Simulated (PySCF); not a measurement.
# C₆H₈N₂S: runs on many settings, part 2 of 2

PySCF 2.14.0. Atoms count from 0. Earlier steps stand in the parts before.

## Step 5: Excited states and response: HCTH407/def2-SVPD in benzene

What the job is given:

```
{"job": {"kind": "uv", "xc": "HCTH407", "basis": "def2-SVPD", "solvent": "benzene", "nstates": 1, "ntriplets": 0, "tda": false, "scf": {"aux": "def2-qzvpp-jkfit"}}, "charge": 0, "multiplicity": 1}
C     -2.553462     0.794182    -0.767055
C     -2.039727    -0.398682    -0.038507
S     -3.043527    -1.584463     0.478995
C     -0.626562    -0.473196     0.196613
C      0.097608    -1.492127     0.862409
C      1.402499    -1.080842     0.809678
N      1.418072     0.103974     0.154275
C      2.565632     0.908783    -0.147547
N      0.214326     0.480639    -0.219889
H     -2.332392     1.693800    -0.193430
H     -3.625749     0.715408    -0.924403
H     -2.041090     0.891759    -1.723182
H     -0.307961    -2.378303     1.302936
H      2.302110    -1.528297     1.181776
H      2.213695     1.852323    -0.559337
H      3.203500     0.410927    -0.881248
H      3.146029     1.096146     0.756928
```

With the program's defaults for keys left out, this is: TDDFT HCTH407/def2-SVPD, vertical, IEF-PCM benzene (non-equilibrium linear response), core orbitals frozen in the response.

The program printed:

```text
final grid: 143960 points
cycle   1  E = -740.7098767017  dE =  1.222e+00  |g| = 5.582e-01  |ddm| = 1.048e+01
cycle   2  E = -740.5151601137  dE =  1.947e-01  |g| = 1.028e+00  |ddm| = 4.228e+00
cycle   3  E = -740.7769103505  dE = -2.618e-01  |g| = 2.844e-01  |ddm| = 1.987e+00
cycle   4  E = -740.7982749572  dE = -2.136e-02  |g| = 6.805e-02  |ddm| = 7.541e-01
cycle   5  E = -740.7989171237  dE = -6.422e-04  |g| = 5.086e-02  |ddm| = 2.401e-01
cycle   6  E = -740.7995393633  dE = -6.222e-04  |g| = 1.156e-02  |ddm| = 1.174e-01
cycle   7  E = -740.7995675262  dE = -2.816e-05  |g| = 5.125e-03  |ddm| = 3.790e-02
cycle   8  E = -740.7995741551  dE = -6.629e-06  |g| = 1.453e-03  |ddm| = 1.898e-02
cycle   9  E = -740.7995747680  dE = -6.129e-07  |g| = 4.137e-04  |ddm| = 3.723e-03
cycle  10  E = -740.7995748150  dE = -4.705e-08  |g| = 1.663e-04  |ddm| = 1.579e-03
cycle  11  E = -740.7995748219  dE = -6.898e-09  |g| = 6.048e-05  |ddm| = 5.914e-04
cycle  12  E = -740.7995748228  dE = -8.290e-10  |g| = 1.526e-05  |ddm| = 1.264e-04
converged SCF energy = -740.7995748228

Static polarisability (au): isotropic 137.742, principal 77.781 128.541 206.905

Singlet excitations
state   eV       nm        f      main configurations
  1   2.1735    570.4   0.00006   H->L 1.00
```

It took 56 s on 1 thread of Arm Neoverse N1, shared host; peak memory 0.87 GiB.

The orbitals next to the gap, with their largest atomic shares:

```csv
orbital,eV,atoms
HOMO−3,-7.37,"N8 64 %, C3 10 %, N6 9 %"
HOMO−2,-6.74,"C5 28 %, N8 26 %, C4 24 %"
HOMO−1,-6.24,"S2 34 %, N6 16 %, C3 15 %"
HOMO,-5.21,"S2 76 %, C1 11 %, C0 5 %"
LUMO,-3.19,"S2 34 %, C1 30 %, N8 10 %"
LUMO+1,-0.95,"C5 28 %, N6 17 %, C4 16 %"
LUMO+2,-0.26,"C7 27 %, C5 11 %, H16 9 %"
```

Ground-state properties from the same run:

```csv
property,computed
dipole moment (D),6.43
polarisability (Å³),20.41
HOMO–LUMO gap (eV),2.02
−ε(HOMO) (eV),5.21
```

## Step 6: NMR shieldings: PBE0/pcSseg-1

Settings changed since step 5:

```diff
@@ -1,2 +1,2 @@
-{"job": {"kind": "uv", "xc": "HCTH407", "basis": "def2-SVPD", "solvent": "benzene", "nstates": 1, "ntriplets": 0, "tda": false, "scf": {"aux": "def2-qzvpp-jkfit"}}, "charge": 0, "multiplicity": 1}
+{"job": {"kind": "nmr", "xc": "PBE0", "basis": "pcSseg-1", "pop": false}, "charge": 0, "multiplicity": 1}
 C     -2.553462     0.794182    -0.767055
```

With the program's defaults for keys left out, this is: GIAO PBE0/pcSseg-1 NMR shielding, non-relativistic, gas phase.

The program printed:

```text
coarse grid: 15224 points
cycle   1  E = -740.3938974383  dE =  1.672e+00  |g| = 5.180e-01  |ddm| = 4.055e+00
cycle   2  E = -740.2689676506  dE =  1.249e-01  |g| = 9.006e-01  |ddm| = 1.495e+00
cycle   3  E = -740.4657317294  dE = -1.968e-01  |g| = 1.376e-01  |ddm| = 9.929e-01
cycle   4  E = -740.4693342152  dE = -3.602e-03  |g| = 7.155e-02  |ddm| = 2.329e-01
cycle   5  E = -740.4704282377  dE = -1.094e-03  |g| = 3.001e-02  |ddm| = 1.039e-01
cycle   6  E = -740.4706241220  dE = -1.959e-04  |g| = 5.515e-03  |ddm| = 3.072e-02
cycle   7  E = -740.4706300533  dE = -5.931e-06  |g| = 2.842e-03  |ddm| = 8.783e-03
final grid: 143960 points
cycle   8  E = -740.5230698779  dE = -3.149e-05  |g| = 1.026e-02  |ddm| = 4.269e-02
cycle   9  E = -740.5230132515  dE =  5.663e-05  |g| = 1.780e-02  |ddm| = 2.773e-02
cycle  10  E = -740.5230947008  dE = -8.145e-05  |g| = 2.810e-03  |ddm| = 2.127e-02
cycle  11  E = -740.5230966498  dE = -1.949e-06  |g| = 4.044e-04  |ddm| = 3.003e-03
cycle  12  E = -740.5230966813  dE = -3.155e-08  |g| = 2.271e-04  |ddm| = 6.226e-04
cycle  13  E = -740.5230966918  dE = -1.049e-08  |g| = 7.454e-05  |ddm| = 2.675e-04
cycle  14  E = -740.5230966933  dE = -1.415e-09  |g| = 2.491e-05  |ddm| = 1.230e-04
cycle  15  E = -740.5230966934  dE = -1.316e-10  |g| = 8.184e-06  |ddm| = 2.707e-05
converged SCF energy = -740.5230966934

GIAO shielding tensors (ppm)
atom      isotropic    diamagn.    paramagn.     s11        s22        s33       span
  0 C      147.670     246.401     -98.730    129.311    132.093    181.607     52.297
  1 C      -60.020     258.513    -318.533   -230.133    -96.127    146.201    376.333
  2 S     -403.846    1056.705   -1460.552  -1558.788   -276.868    624.117   2182.906
  3 C       26.578     253.494    -226.915    -29.767      0.119    109.384    139.151
  4 C       66.667     258.192    -191.525    -18.272     61.492    156.780    175.052
  5 C       52.795     252.298    -199.503    -23.128     50.628    130.886    154.013
  6 N       38.908     334.587    -295.679    -86.388     77.858    125.253    211.642
  7 C      147.069     243.531     -96.463    121.758    130.896    188.553     66.795
  8 N      -87.894     328.874    -416.769   -347.662    -63.261    147.240    494.901
  9 H       28.322      29.183      -0.861     24.294     28.478     32.195      7.902
 10 H       28.632      28.420       0.212     24.483     29.213     32.200      7.717
 11 H       28.169      29.436      -1.268     23.865     28.726     31.915      8.050
 12 H       24.109      32.718      -8.609     20.103     25.253     26.970      6.866
 13 H       24.461      31.532      -7.071     21.610     24.691     27.081      5.471
 14 H       27.466      29.030      -1.564     22.640     27.198     32.560      9.919
 15 H       27.706      27.737      -0.031     23.777     25.658     33.684      9.907
 16 H       27.762      27.735       0.027     23.448     26.337     33.499     10.051
```

Wall time 49 s (1 thread of Arm Neoverse N1, shared host); peak memory 0.9 GiB.

This run: δ C1 246.9, C3 160.3, C5 134.1, C4 120.3, H12 7.61, H13 7.26 ppm.

## Step 7: Run by run: spin-spin couplings

Couplings (Hz), each a mean over the pairs like the one named, with basis size and wall time:

```csv
run,C5–H13,C4–H12,C7–H14,C0–H9,H9–H10,H14–H15,C5–H12,functions,time
PBE0/ANO-RCC-VDZP,177.3,179.4,113.6,101.0,-21.7,-19.9,15.6,170,64 s
PBE0/3-21G in benzene,129.4,127.1,106.0,102.3,-15.7,-14.8,1.2,101,23 s
```

## Step 8: Run by run: NMR shifts

Shifts (ppm) of some atoms, chosen among heavy atoms and hydrogens apart, with basis size and wall time:

```csv
run,C1,C3,C5,C4,H12,H13,N8,functions,time
OLYP/pcSseg-1,229.2,152.2,125.4,114.3,7.44,7.06,338.2,200,59 s
PBE0/pcSseg-1,246.9,160.3,134.1,120.3,7.61,7.26,355.6,200,49 s
```

## Step 9: What came out

What follows sums up all 2 parts.

| quantity | value |
| --- | --- |
| largest coupling of the table (PBE0/ANO-RCC-VDZP) | ¹J(C,H) C4–H12, 179.4 Hz |
| ¹³C shifts against TMS (OLYP/pcSseg-1) | 229.2, 152.2, 125.4, 114.3, 39.5, 38.4 ppm |
| ¹H shifts against TMS (OLYP/pcSseg-1, means over atoms taken as alike) | 7.44, 7.06, 4.04, 3.34 ppm |
| ¹⁵N shifts against NH3 (OLYP/pcSseg-1) | 338.2, 223.2 ppm |
| shieldings of S (OLYP/pcSseg-1) | S2 -406.2 ppm |
| lowest singlet (HCTH407/def2-SVPD) | 2.17 eV (570 nm), f = 0.000 |
| range of J(C5,H13), mean over like pairs | 129.4 to 177.3 Hz |
| range of the shift of C1 | 229.2 to 246.9 ppm |

Single values in the summary come from the first sound run of each kind (PBE0/ANO-RCC-VDZP; OLYP/pcSseg-1; HCTH407/def2-SVPD), which need not be the best level. Of the pairs tabulated at PBE0/ANO-RCC-VDZP, C4–H12 couples most strongly (179.4 Hz; Fermi contact 178.3 Hz). Couplings across rotatable bonds belong to this one conformer; where others are populated, the observed values are averages. C1 (thiocarbonyl carbon) lies farthest downfield among carbon, at 229.2 ppm; low-lying n→π* states of the double bond to the heteroatom give a large paramagnetic term (-304 ppm). NICS(1)zz of -25 ppm above the planar ring from C3 marks a diatropic (aromatic) ring current. The lowest singlet, at 2.17 eV, is HOMO→LUMO 1.00 and is dark. The coupling C5–H13, as a mean over pairs of its kind, runs from 129.4 Hz (PBE0/3-21G in benzene) to 177.3 Hz (PBE0/ANO-RCC-VDZP). Among the atoms with a shift in every run: Across the 2 runs the shift of C1 moves most, between 229.2 (OLYP/pcSseg-1) and 246.9 ppm (PBE0/pcSseg-1). Couplings from bases without tight functions are rough.
